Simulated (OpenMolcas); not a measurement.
# C2H3BrO (SMILES CC(=O)Br), step by step

We compute a single-point energy (HF/ANO-S-MB), then the energy (CASSCF(8,8)/ANO-S-VDZP), then a single-point energy (CASPT2(8,8)/ANO-S-VDZP) of C2H3BrO. 

The calculation is run with OpenMolcas 26.06.

## 1. The molecule

C2H3BrO has 7 atoms, charge 0, and is taken as a singlet. As SMILES, `CC(=O)Br`. Geometry: relaxed at PBE0-D4/def2-TZVP.

Bond lengths: C1–C2 1.490 Å, C2–O3 1.176 Å, C2–Br4 1.977 Å, C1–H5 1.089 Å, C1–H6 1.091 Å, C1–H7 1.091 Å. Angles: C1–C2–O3 128.3°, C1–C2–Br4 111.6°, O3–C2–Br4 120.1°, C2–C1–H5 109.4°, C2–C1–H6 109.3°, C2–C1–H7 109.3°, H5–C1–H6 110.7°, H5–C1–H7 110.7°, H6–C1–H7 107.4°.

## 2. A single-point energy at HF/ANO-S-MB (run 1)

step1.inp reads:

```
&GATEWAY
  Coord
  7
  angstrom
  C        0.317220       0.588950       0.223620
  C       -0.346220      -0.731400       0.032370
  O       -0.609500      -1.539260       0.844740
  Br      -0.791980      -1.052340      -1.866800
  H        0.547050       0.728270       1.279450
  H       -0.343270       1.379670      -0.135480
  H        1.226720       0.626100      -0.377900
  Basis
  ANO-S-MB
  Group
  NoSym

&SEWARD

&SCF
  PrOrbitals
  1 1
```

Launch:

```sh
$ export MOLCAS_MEM=1860
$ pymolcas step1.inp > step1.log
```

The program printed, cut to the lines that bear on the results:

```text
--- Start Module: gateway ---
[...]
--- Stop Module: gateway /rc=_RC_ALL_IS_WELL_ ---
--- Start Module: seward ---
[...]
      Basis functions           36
--- Stop Module: seward /rc=_RC_ALL_IS_WELL_ ---
[...]
--- Start Module: scf ---
[...]
       Convergence after  12 Iterations
[...]
::    Total SCF energy                              -2724.4415758615
[...]
      Total spin, S                                     0.0000000000
[...]
      Total electronic charge=   58.000000
      Total            charge=   -0.000000
[...]
      Dipole Moment (debye):
      Origin of the operator (angstrom)=   -0.5836   -0.8744   -1.0659
                   X=  1.0530E+00               Y=  2.2724E+00               Z= -2.4800E-01           Total=  2.5168E+00
      Quadrupole Moment (debye*angstrom):
[...]
--- Stop Module: scf /rc=_RC_ALL_IS_WELL_ ---
[...]
```

Wall time 2.5 s (1 thread of Arm Neoverse V2, shared host); peak memory 0.37 GiB.

## 3. The energy at CASSCF(8,8)/ANO-S-VDZP (RICD fitting) (run 2)

step2.input reads:

```
* C2H3BrO CASSCF
&GATEWAY
COORD
7
angstrom
C        0.317220       0.588950       0.223620
C       -0.346220      -0.731400       0.032370
O       -0.609500      -1.539260       0.844740
Br      -0.791980      -1.052340      -1.866800
H        0.547050       0.728270       1.279450
H       -0.343270       1.379670      -0.135480
H        1.226720       0.626100      -0.377900
BASIS=ANO-S-MB
GROUP=NoSym
&SEWARD
&RASSCF
FILEORB=$CurrDir/step1.ScfOrb
SPIN=1
NACTEL=8 0 0
INACTIVE=25
RAS2=8
ORBLISTING=Nothing
>>> COPY $Project.RunFile RUNFIL1
>>> COPY $Project.RasOrb INPORB
&GATEWAY
COORD
7
angstrom
C        0.317220       0.588950       0.223620
C       -0.346220      -0.731400       0.032370
O       -0.609500      -1.539260       0.844740
Br      -0.791980      -1.052340      -1.866800
H        0.547050       0.728270       1.279450
H       -0.343270       1.379670      -0.135480
H        1.226720       0.626100      -0.377900
BASIS=ANO-S-VDZP
GROUP=NoSym
RICD
&SEWARD
>>> COPY $Project.RunFile RUNFIL2
&EXPBAS
&RASSCF
FILEORB=$Project.ExpOrb
SPIN=1
NACTEL=8 0 0
INACTIVE=25
RAS2=8
ORBLISTING=Nothing
ORBAPPEAR=Compact
```

Launch:

```sh
$ export MOLCAS_MEM=1860
$ pymolcas step2.input > step2.log
```

The program printed, cut to the lines that bear on the results:

```text
--- Start Module: gateway ---
[...]
--- Stop Module: gateway /rc=_RC_ALL_IS_WELL_ ---
[...]
      Basis functions           36
[...]
      Number of active orbitals                  8
[...]
      Spin quantum number                      0.0
[...]
      Active orbitals                            8
[...]
      Number of CSFs                          1764
[...]
      Number of root(s) required                 1
[...]
      Convergence after 29 iterations
[...]
      printout of CI-coefficients larger than  0.05 for root  1
      energy=   -2724.548821
      conf/sym  11111111     Coeff  Weight
             1  22220000  -0.96032 0.92221
            49  u22dud00   0.07243 0.00525
            84  u2d2u00d   0.06740 0.00454
            90  20220200   0.13758 0.01893
           108  02222000   0.16080 0.02586
           130  u22udd00  -0.06544 0.00428
[...]
      Natural orbitals and occupation numbers for root  1
      sym 1:   1.922563   1.954400   1.982571   1.979957   0.078037   0.059361   0.004542   0.018570
      ************************************************************************************************************************
      *                                                    Final results                                                     *
[...]
::    RASSCF root number  1 Total energy:  -2724.54882051
[...]
      Basis functions           84
[...]
--- Start Module: expbas ---
[...]
--- Stop Module: expbas /rc=_RC_ALL_IS_WELL_ ---
--- Start Module: rasscf ---
[...]
      Convergence after 18 iterations
[...]
      Natural orbitals and occupation numbers for root  1
      sym 1:   1.945461   1.966437   1.979192   1.974368   0.054967   0.046188   0.012183   0.021204
      ************************************************************************************************************************
      *                                                    Final results                                                     *
[...]
::    RASSCF root number  1 Total energy:  -2724.96100231
[...]
      Total electronic charge=   58.000000
      Total            charge=   -0.000000
[...]
      Dipole Moment (debye):
      Origin of the operator (angstrom)=   -0.5836   -0.8744   -1.0659
                   X=  1.2814E+00               Y=  2.4413E+00               Z=  7.1027E-01           Total=  2.8472E+00
      Quadrupole Moment (debye*angstrom):
[...]
--- Stop Module: rasscf /rc=_RC_ALL_IS_WELL_ ---
[...]
```

It took 11 s on 1 thread of Arm Neoverse V2, shared host; peak memory 0.37 GiB.

## 4. The energy at CASPT2(8,8)/ANO-S-VDZP (RICD fitting, ipea shift 0.25 Eh, pt2 variant SS) (run 3)

step3.input reads:

```
>>> EXPORT MOLCAS_PRINT=2

&GATEWAY
 Coord
 7
 angstrom
 C        0.317220       0.588950       0.223620
 C       -0.346220      -0.731400       0.032370
 O       -0.609500      -1.539260       0.844740
 Br      -0.791980      -1.052340      -1.866800
 H        0.547050       0.728270       1.279450
 H       -0.343270       1.379670      -0.135480
 H        1.226720       0.626100      -0.377900
 Basis=ANO-S-VDZP
 Group=NoSym
 RICD

&SEWARD

&RASSCF
 FileOrb=$CurrDir/step2.RasOrb
 Spin=1
 Nactel=8 0 0
 Inactive=25
 Ras2=8
 OrbListing=Nothing
 OrbAppear=Compact

&CASPT2
 Imaginary=0.2
```

Launch:

```sh
$ export MOLCAS_MEM=1860
$ pymolcas step3.input > step3.log
```

The program printed, cut to the lines that bear on the results:

```text
--- Start Module: gateway ---
[...]
--- Stop Module: gateway /rc=_RC_ALL_IS_WELL_ ---
[...]
      Basis functions           84
[...]
--- Start Module: rasscf ---
[...]
      Number of active orbitals                  8
[...]
      Spin quantum number                      0.0
[...]
      Active orbitals                            8
[...]
      Number of CSFs                          1764
[...]
      Number of root(s) required                 1
[...]
      Convergence after  6 iterations
[...]
      printout of CI-coefficients larger than  0.05 for root  1
      energy=   -2724.961002
      conf/sym  11111111     Coeff  Weight
             1  22220000  -0.96688 0.93485
            49  u22dud00   0.06771 0.00458
            67  22020002   0.05270 0.00278
            84  u2d2u00d   0.06773 0.00459
            90  20220200   0.10466 0.01095
           108  02222000   0.12549 0.01575
[...]
      Natural orbitals and occupation numbers for root  1
      sym 1:   1.945461   1.966439   1.979192   1.974369   0.054967   0.046186   0.012182   0.021204
      ************************************************************************************************************************
      *                                                    Final results                                                     *
[...]
::    RASSCF root number  1 Total energy:  -2724.96100231
[...]
      Total electronic charge=   58.000000
      Total            charge=   -0.000000
[...]
      Dipole Moment (debye):
      Origin of the operator (angstrom)=   -0.5836   -0.8744   -1.0659
                   X=  1.2814E+00               Y=  2.4413E+00               Z=  7.1021E-01           Total=  2.8472E+00
      Quadrupole Moment (debye*angstrom):
[...]
--- Stop Module: rasscf /rc=_RC_ALL_IS_WELL_ ---
[...]
--- Start Module: caspt2 ---
[...]
      E2 (Variational):          -0.4360327080
      Total energy:           -2725.3970350154
[...]
      Reference weight:           0.86808
[...]
::    CASPT2 Root  1     Total energy:  -2725.39703502
[...]
--- Stop Module: caspt2 /rc=_RC_ALL_IS_WELL_ ---
[...]
```

It took 7.2 s on 1 thread of Arm Neoverse V2, shared host; peak memory 0.14 GiB.

## 5. Results

```
                                                     quantity           value
                             run 1, HF/ANO-S-MB: total energy  -2724.44158 Eh
                            run 1, HF/ANO-S-MB: dipole moment          2.52 D
                              run 1, HF/ANO-S-MB: HOMO energy       -12.41 eV
                              run 1, HF/ANO-S-MB: LUMO energy         2.11 eV
                            run 1, HF/ANO-S-MB: HOMO–LUMO gap        14.52 eV
                  run 2, CASSCF(8,8)/ANO-S-VDZP: total energy  -2724.96100 Eh
run 2, CASSCF(8,8)/ANO-S-VDZP: dipole moment (CASSCF density)          2.85 D
                  run 3, CASPT2(8,8)/ANO-S-VDZP: total energy  -2725.39704 Eh
run 3, CASPT2(8,8)/ANO-S-VDZP: dipole moment (CASSCF density)          2.85 D
```

In words: Mulliken charges (run 1, HF/ANO-S-MB) run from -0.71 on C1 to +0.26 on H6. Mulliken charges (run 3, CASPT2(8,8)/ANO-S-VDZP) of the CASSCF density run from -0.16 on Br4 to +0.18 on C2; they depend strongly on the basis.
